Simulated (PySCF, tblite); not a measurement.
**C4H15AlN2Si2: geometry, infrared bands and NMR shifts**

Aim: predict the infrared bands and NMR shifts of C4H15AlN2Si2 (`C[CH](C)[AlH][N]1[SiH2]CN[SiH2]1`).

Computed with tblite 0.8.0 and PySCF 2.14.0, with density-fitted response routines of our own, on a single molecule in the gas phase. Atoms count from 0, in the outputs and in this text.

## Step 1: The molecule as given

24 atoms, charge 0, multiplicity 1; geometry from: force field or distance geometry start.

Bonds of the start (Å): C0–C1 1.53, C1–C2 1.51, C1–Al3 2.02, Al3–N4 1.91, N4–Si5 1.78, Si5–C6 1.87, C6–N7 1.45, N7–Si8 1.79, Si8–N4 1.79, C0–H9 1.12, C0–H10 1.11, C0–H11 1.11, C1–H12 1.11, C2–H13 1.11, C2–H14 1.11, C2–H15 1.13, Al3–H16 1.60, Si5–H17 1.47, Si5–H18 1.47, C6–H19 1.12, C6–H20 1.11, N7–H21 1.04, Si8–H22 1.47, Si8–H23 1.46.

## Step 2: Relaxing the molecule with GFN2-xTB

What the job is given:

```
{"job": {"kind": "relax", "xc": "GFN2-xTB", "basis": "xTB"}, "charge": 0, "multiplicity": 1}
C     -2.400900    -1.262400     0.897200
C     -1.636800    -0.357000    -0.073600
C     -2.523200     0.143400    -1.186100
Al    -0.809100     1.190800     0.918500
N      1.092600     1.413100     0.927000
Si     1.841500    -0.096000     1.502300
C      2.772700    -0.766000     0.023500
N      2.189700    -0.206400    -1.183200
Si     1.639700     1.445500    -0.781700
H     -3.247100    -0.699300     1.377400
H     -2.832700    -2.132000     0.349400
H     -1.738700    -1.647800     1.693900
H     -0.804800    -0.947200    -0.498800
H     -1.941000     0.770700    -1.898800
H     -2.958000    -0.701300    -1.754300
H     -3.371600     0.754700    -0.768000
H     -1.738500     2.229000     1.699900
H      2.788100     0.195500     2.592800
H      0.855700    -1.082500     1.965400
H      3.847400    -0.475000     0.118800
H      2.691400    -1.869300     0.012500
H      2.928300    -0.129300    -1.914600
H      0.576900     1.883900    -1.693500
H      2.766600     2.364700    -0.901000
```

Run with:

```bash
$ OMP_NUM_THREADS=1 python probes_run.py task.json out
```

This one command runs all jobs of the session in turn.

Standard output:

```text
step      E/eV     max force
  0    -724.34519    1.853
  1    -724.55083    1.350
  2    -724.67394    0.756
  3    -724.73367    0.597
  4    -724.78787    0.545
  5    -724.81602    0.498
  6    -724.85191    0.488
  7    -724.88344    0.441
  8    -724.90701    0.314
  9    -724.92201    0.304
 10    -724.93584    0.299
 11    -724.95313    0.283
 12    -724.97183    0.252
 13    -724.98473    0.194
 14    -724.99063    0.170
 15    -724.99429    0.141
 16    -724.99859    0.183
 17    -725.00342    0.191
 18    -725.00827    0.172
 19    -725.01337    0.156
 20    -725.01957    0.191
 21    -725.02633    0.260
 22    -725.03316    0.241
 23    -725.03905    0.192
 24    -725.04388    0.135
 25    -725.04771    0.126
 26    -725.05150    0.134
 27    -725.05528    0.155
 28    -725.05883    0.141
 29    -725.06203    0.125
 30    -725.06523    0.152
 31    -725.06899    0.161
 32    -725.07359    0.149
 33    -725.07867    0.170
 34    -725.08348    0.173
 35    -725.08763    0.135
 36    -725.09118    0.110
 37    -725.09414    0.100
 38    -725.09626    0.100
 39    -725.09767    0.085
 40    -725.09893    0.080
 41    -725.10043    0.097
 42    -725.10232    0.135
 43    -725.10424    0.135
 44    -725.10573    0.092
 45    -725.10697    0.089
 46    -725.10847    0.103
 47    -725.11045    0.112
 48    -725.11246    0.106
 49    -725.11395    0.080
 50    -725.11506    0.088
 51    -725.11615    0.122
 52    -725.11748    0.142
 53    -725.11908    0.120
 54    -725.12066    0.086
 55    -725.12155    0.084
 56    -725.12285    0.097
 57    -725.12432    0.112
 58    -725.12566    0.080
 59    -725.12649    0.054
 60    -725.12708    0.051
 61    -725.12776    0.077
 62    -725.12864    0.078
 63    -725.12951    0.061
 64    -725.13019    0.049
 65    -725.13073    0.052
 66    -725.13131    0.065
 67    -725.13196    0.064
 68    -725.13267    0.069
 69    -725.13346    0.070
 70    -725.13445    0.069
 71    -725.13571    0.087
 72    -725.13718    0.090
 73    -725.13854    0.081
 74    -725.13983    0.098
 75    -725.14099    0.105
 76    -725.14255    0.100
 77    -725.14413    0.090
 78    -725.14572    0.104
 79    -725.14718    0.093
 80    -725.14866    0.101
 81    -725.14998    0.076
 82    -725.15137    0.080
 83    -725.15262    0.089
 84    -725.15411    0.092
 85    -725.15558    0.100
 86    -725.15734    0.093
 87    -725.15924    0.096
 88    -725.16141    0.103
 89    -725.16250    0.159
 90    -725.16410    0.080
 91    -725.16505    0.075
 92    -725.16719    0.109
 93    -725.16841    0.106
 94    -725.17029    0.086
 95    -725.17166    0.081
 96    -725.17207    0.114
 97    -725.17267    0.050
 98    -725.17322    0.079
 99    -725.17372    0.044
100    -725.17421    0.084
101    -725.17476    0.064
102    -725.17580    0.049
103    -725.17630    0.053
104    -725.17708    0.060
105    -725.17781    0.058
106    -725.17858    0.079
107    -725.17911    0.080
108    -725.17995    0.082
109    -725.18074    0.072
110    -725.18137    0.046
111    -725.18186    0.042
112    -725.18237    0.051
113    -725.18290    0.052
114    -725.18341    0.046
115    -725.18387    0.052
116    -725.18426    0.047
117    -725.18473    0.057
118    -725.18531    0.043
119    -725.18606    0.043
120    -725.18661    0.041
121    -725.18704    0.037
122    -725.18743    0.040
123    -725.18786    0.046
124    -725.18830    0.044
125    -725.18875    0.045
126    -725.18923    0.049
127    -725.18994    0.061
128    -725.19060    0.073
129    -725.19143    0.070
130    -725.19219    0.059
131    -725.19286    0.053
132    -725.19330    0.049
133    -725.19375    0.046
134    -725.19415    0.052
135    -725.19452    0.045
136    -725.19488    0.044
137    -725.19531    0.042
138    -725.19582    0.051
139    -725.19641    0.049
140    -725.19696    0.045
141    -725.19744    0.052
142    -725.19784    0.053
143    -725.19830    0.037
144    -725.19883    0.059
145    -725.19924    0.052
146    -725.19964    0.054
147    -725.19995    0.038
148    -725.20018    0.054
149    -725.20039    0.041
150    -725.20060    0.037
151    -725.20096    0.028
152    -725.20108    0.026
153    -725.20122    0.020
154    -725.20130    0.019
155    -725.20140    0.024
156    -725.20149    0.023
157    -725.20160    0.020
158    -725.20169    0.020
159    -725.20175    0.016
160    -725.20181    0.017
161    -725.20186    0.019
162    -725.20192    0.016
163    -725.20199    0.015
164    -725.20206    0.014
165    -725.20211    0.017
166    -725.20217    0.015
167    -725.20225    0.020
168    -725.20237    0.023
169    -725.20253    0.022
170    -725.20272    0.027
171    -725.20293    0.035
172    -725.20315    0.038
173    -725.20339    0.034
174    -725.20365    0.028
175    -725.20388    0.035
176    -725.20402    0.043
177    -725.20426    0.028
178    -725.20443    0.023
179    -725.20455    0.019
180    -725.20465    0.018
181    -725.20474    0.019
182    -725.20484    0.019
183    -725.20497    0.027
184    -725.20511    0.029
185    -725.20527    0.023
186    -725.20544    0.024
187    -725.20562    0.026
188    -725.20576    0.026
189    -725.20588    0.038
190    -725.20602    0.030
191    -725.20622    0.042
192    -725.20663    0.046
193    -725.20699    0.052
194    -725.20748    0.051
195    -725.20792    0.048
196    -725.20839    0.044
197    -725.20891    0.046
198    -725.20950    0.063
199    -725.21027    0.069
200    -725.21126    0.078
201    -725.21237    0.066
202    -725.21345    0.065
203    -725.21440    0.063
204    -725.21454    0.067
205    -725.21539    0.051
206    -725.21574    0.045
207    -725.21680    0.064
208    -725.21722    0.056
209    -725.21772    0.047
210    -725.21807    0.056
211    -725.21838    0.029
212    -725.21865    0.041
213    -725.21901    0.041
214    -725.21934    0.028
215    -725.21960    0.031
216    -725.21981    0.032
217    -725.22006    0.039
218    -725.22042    0.047
219    -725.22095    0.060
220    -725.22154    0.077
221    -725.22219    0.079
222    -725.22293    0.052
223    -725.22433    0.074
224    -725.22602    0.122
225    -725.22888    0.197
226    -725.23102    0.251
227    -725.23303    0.206
228    -725.23717    0.102
229    -725.23935    0.079
230    -725.24255    0.117
231    -725.24454    0.084
232    -725.24674    0.095
233    -725.24779    0.079
234    -725.24899    0.058
235    -725.25036    0.085
236    -725.25091    0.074
237    -725.25146    0.048
238    -725.25199    0.044
239    -725.25246    0.041
240    -725.25295    0.061
241    -725.25336    0.048
242    -725.25376    0.033
243    -725.25401    0.036
244    -725.25425    0.036
245    -725.25447    0.037
246    -725.25468    0.040
247    -725.25485    0.030
248    -725.25508    0.030
249    -725.25535    0.033
250    -725.25565    0.038
251    -725.25593    0.040
252    -725.25616    0.034
253    -725.25633    0.032
254    -725.25646    0.028
255    -725.25657    0.032
256    -725.25665    0.029
257    -725.25671    0.022
258    -725.25676    0.017
259    -725.25680    0.018
260    -725.25686    0.020
261    -725.25694    0.026
262    -725.25705    0.028
263    -725.25719    0.030
264    -725.25735    0.033
265    -725.25752    0.026
266    -725.25769    0.027
267    -725.25784    0.021
268    -725.25798    0.022
269    -725.25812    0.026
270    -725.25826    0.025
271    -725.25836    0.018
272    -725.25844    0.019
273    -725.25851    0.019
274    -725.25860    0.023
275    -725.25870    0.023
276    -725.25878    0.024
277    -725.25885    0.022
278    -725.25892    0.020
279    -725.25901    0.025
280    -725.25912    0.022
281    -725.25924    0.030
282    -725.25937    0.027
283    -725.25950    0.026
284    -725.25963    0.027
285    -725.25974    0.029
286    -725.25983    0.028
287    -725.25992    0.026
288    -725.26001    0.027
289    -725.26012    0.025
290    -725.26023    0.035
291    -725.26032    0.030
292    -725.26039    0.017
293    -725.26045    0.013
294    -725.26050    0.014
295    -725.26054    0.016
296    -725.26058    0.014
297    -725.26061    0.010
298    -725.26063    0.009
```

Wall time 6.9 s (1 thread of Arm Neoverse N1, shared host).

Step by step: (not every step is listed)

```
step  energy from step 0 (eV)  largest force (eV/Å)
   0                   0.0000                1.8534
   1                  -0.2056                1.3498
   2                  -0.3288                0.7559
   3                  -0.3885                0.5972
   4                  -0.4427                0.5448
   5                  -0.4708                0.4984
   6                  -0.5067                0.4877
   7                  -0.5382                0.4413
   8                  -0.5618                0.3136
  36                  -0.7460                0.1103
  64                  -0.7850                0.0493
  92                  -0.8220                0.1087
 120                  -0.8414                0.0407
 148                  -0.8550                0.0544
 176                  -0.8588                0.0427
 204                  -0.8694                0.0673
 232                  -0.9016                0.0952
 260                  -0.9117                0.0199
 288                  -0.9148                0.0272
 293                  -0.9153                0.0129
 294                  -0.9153                0.0139
 295                  -0.9153                0.0163
 296                  -0.9154                0.0144
 297                  -0.9154                0.0098
 298                  -0.9154                0.0092
```

Distances of close pairs at the start and the end, largest changes first:

```
   bond  before (Å)  after (Å)  change (Å)
 Al3–N4       1.915      1.807      -0.108
 N7–Si8       1.787      1.708      -0.078
Al3–H16       1.598      1.547      -0.050
 N4–Si5       1.780      1.737      -0.043
 Si5–C6       1.872      1.908      +0.037
 N7–H21       1.042      1.007      -0.036
 C2–H15       1.126      1.091      -0.036
  C0–H9       1.124      1.090      -0.034
```

The final coordinates are the input of the step that follows.

## Step 3: Vibrational analysis with GFN2-xTB

What the job is given:

```
{"job": {"kind": "ir", "xc": "GFN2-xTB", "basis": "xTB"}, "charge": 0, "multiplicity": 1}
C     -2.327273    -1.152266     1.103944
C     -2.367678    -0.494709    -0.283698
C     -3.586748     0.428290    -0.429743
Al    -0.764738     0.667895    -0.660805
N      0.948093     0.336125    -0.190391
Si     1.654231    -0.731180     0.984198
C      3.504104    -0.351665     0.709200
N      3.580811     0.460555    -0.486826
Si     2.178609     1.243217    -1.070097
H     -2.314571    -0.394522     1.887706
H     -3.196994    -1.792865     1.263658
H     -1.426934    -1.757543     1.212668
H     -2.489373    -1.310276    -1.016417
H     -3.552745     0.947545    -1.390180
H     -4.525612    -0.124181    -0.368895
H     -3.585516     1.186337     0.354429
H     -1.002796     2.003942    -1.404001
H      1.242091    -0.373873     2.349883
H      1.363157    -2.142579     0.694528
H      3.934156     0.175422     1.569477
H      4.097175    -1.261025     0.572236
H      4.508830     0.767172    -0.727474
H      2.048811     1.017417    -2.516126
H      2.069175     2.672531    -0.732588
```

Standard output:

```text
mode    cm-1     km/mol
  1      18.3      0.07
  2      28.0      0.50
  3      48.7      0.27
  4      55.2      0.18
  5      91.2      1.59
  6      93.8      3.37
  7     128.7      0.84
  8     150.5      1.34
  9     180.9      5.07
 10     202.5      0.92
 11     237.3      2.44
 12     288.4      6.56
 13     345.1      5.74
 14     391.0     53.66
 15     445.2     67.11
 16     459.8     12.79
 17     470.2     37.73
 18     500.6     70.84
 19     520.6     14.49
 20     543.5      0.81
 21     548.7    181.06
 22     562.2      5.15
 23     646.2    427.54
 24     658.2    190.22
 25     698.4     10.27
 26     747.0    132.88
 27     779.1    151.92
 28     790.7     56.48
 29     810.6    229.07
 30     848.5     60.24
 31     872.8    688.09
 32     900.2      1.80
 33     923.2      3.83
 34     962.1    452.87
 35     970.7     24.04
 36     982.4      5.70
 37    1102.7      0.44
 38    1140.0     38.97
 39    1152.2      4.14
 40    1166.6      8.60
 41    1189.6     54.43
 42    1225.8      5.60
 43    1293.8      0.21
 44    1357.7     42.74
 45    1397.4      0.70
 46    1409.8      0.21
 47    1486.2      0.48
 48    1495.0      2.55
 49    1497.2      3.87
 50    1499.5      2.84
 51    1500.8      1.82
 52    1754.0    332.61
 53    2147.7    328.10
 54    2176.6    619.60
 55    2197.4    217.43
 56    2198.4    253.00
 57    2824.9     46.55
 58    2870.7     89.12
 59    2924.8     63.10
 60    2966.2     15.53
 61    2971.7     63.13
 62    2978.3     86.78
 63    2990.3      1.80
 64    2993.7     70.83
 65    3001.8     22.10
 66    3463.7      6.53
```

Wall time 2.9 s (1 thread of Arm Neoverse N1, shared host).

The strongest bands and the atoms that carry them (share of the mass-weighted mode):

```
cm⁻¹  km/mol                       atoms
 646   427.5                    H16 52 %
 811   229.1          H23 45 %, H22 45 %
 873   688.1  N4 43 %, Si8 25 %, N7 11 %
 962   452.9           N4 71 %, Si5 14 %
1754   332.6                    H16 96 %
2148   328.1          H23 75 %, H22 19 %
2177   619.6          H17 58 %, H18 35 %
2198   253.0          H22 78 %, H23 20 %
```

(Continued in part 2 of 2.)
